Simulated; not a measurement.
This script makes vertical energies of changing the electron count of CH6BrClSi2, SMILES [SiH3][SiH](Br)CCl with the program through its Python package.

The script, `ch6brclsi2_ip.py`:
```python
"""Vertical ionisation energy and electron affinity of CH6BrClSi2."""

import logging
import sys

import dft
from ase import Atoms

logging.basicConfig(stream=sys.stdout, format="[%(levelname)s] %(message)s")
logger = logging.getLogger("ch6brclsi2")
logger.setLevel(logging.INFO)


def energy_of(molecule, charge=0, unpaired=0):
    calc = (
        molecule.calculation()
        .basis(gaussian="def2-SVPD")
        .functional("b3lyp")
        .scf(lower_state_search="standard")
    )
    if charge:
        calc = calc.charge(charge)
    if unpaired:
        calc = calc.spin("collinear", total=unpaired)
    report = calc.run(threads=1, backend="cpu").report
    if report["published_state_doubts"]:
        print("  doubts:", report["published_state_doubts"])
    return report["free_energy_ev"]

atoms = Atoms(["Si", "Si", "Br", "C", "Cl", "H", "H", "H", "H", "H", "H"], positions=[
    (1.7057, -0.2319, 0.5116),
    (-0.1975, 0.773, -0.2941),
    (-0.8676, 2.4182, 1.039),
    (-1.5334, -0.4641, -0.5326),
    (-2.003, -1.2216, 1.0048),
    (1.4961, -0.8064, 1.8667),
    (2.1148, -1.3327, -0.4029),
    (2.8283, 0.7422, 0.5814),
    (0.1177, 1.3963, -1.611),
    (-2.4333, -0.006, -0.9534),
    (-1.2278, -1.2671, -1.2097),
])
molecule = dft.Crystal.molecule_from_ase(atoms)

# delta-SCF style differences, no relaxation
parent = energy_of(molecule, 0, 0)
cation = energy_of(molecule, 1, 1)
logger.info(f"E(N)   = {parent:.5f} eV")
logger.info(f"E(N-1) = {cation:.5f} eV  (1 unpaired)")
logger.info(f"vertical ionisation energy {cation - parent:.3f} eV")
anion = energy_of(molecule, -1, 1)
logger.info(f"E(N+1) = {anion:.5f} eV  (1 unpaired)")
logger.info(f"vertical electron affinity {parent - anion:.3f} eV" + ("" if anion < parent else " (unbound in this basis)"))
logger.info(f"fundamental gap IP - EA = {cation + anion - 2 * parent:.3f} eV")
```

What does it cost to change the electron count at this fixed geometry?

At this unrelaxed geometry removing an electron costs 9.78 eV and an added one is unbound in this basis (by 0.59 eV).

What the script printed:

`python ch6brclsi2_ip.py` gives:
```text
[INFO] E(N)   = -99444.71949 eV
[INFO] E(N-1) = -99434.93936 eV  (1 unpaired)
[INFO] vertical ionisation energy 9.780 eV
[INFO] E(N+1) = -99444.12498 eV  (1 unpaired)
[INFO] vertical electron affinity -0.595 eV (unbound in this basis)
[INFO] fundamental gap IP - EA = 10.375 eV
```

Notes:
- These settings explore the input space; basis and method may be short of convergence.
- The geometry is a force-field or estimated start, not a minimum of this method, and the basis set is short of its limit. All parts are taken at fixed geometry, without zero-point energy. At an unrelaxed start these energies can be a whole eV from those at the minimum, and a small affinity can change sign.
- b3lyp holds the VWN-RPA fit, as in Gaussian; the form of ORCA and Turbomole is b3lyp5.
- A negative electron affinity means that the anion is unbound here; its size hangs on the basis and tends to about zero as the basis grows, and so does its part in any gap built on it.
- Wall time of the script: 3 min on 1 thread of Arm Neoverse V2 (shared host), peak memory 0.98 GiB.
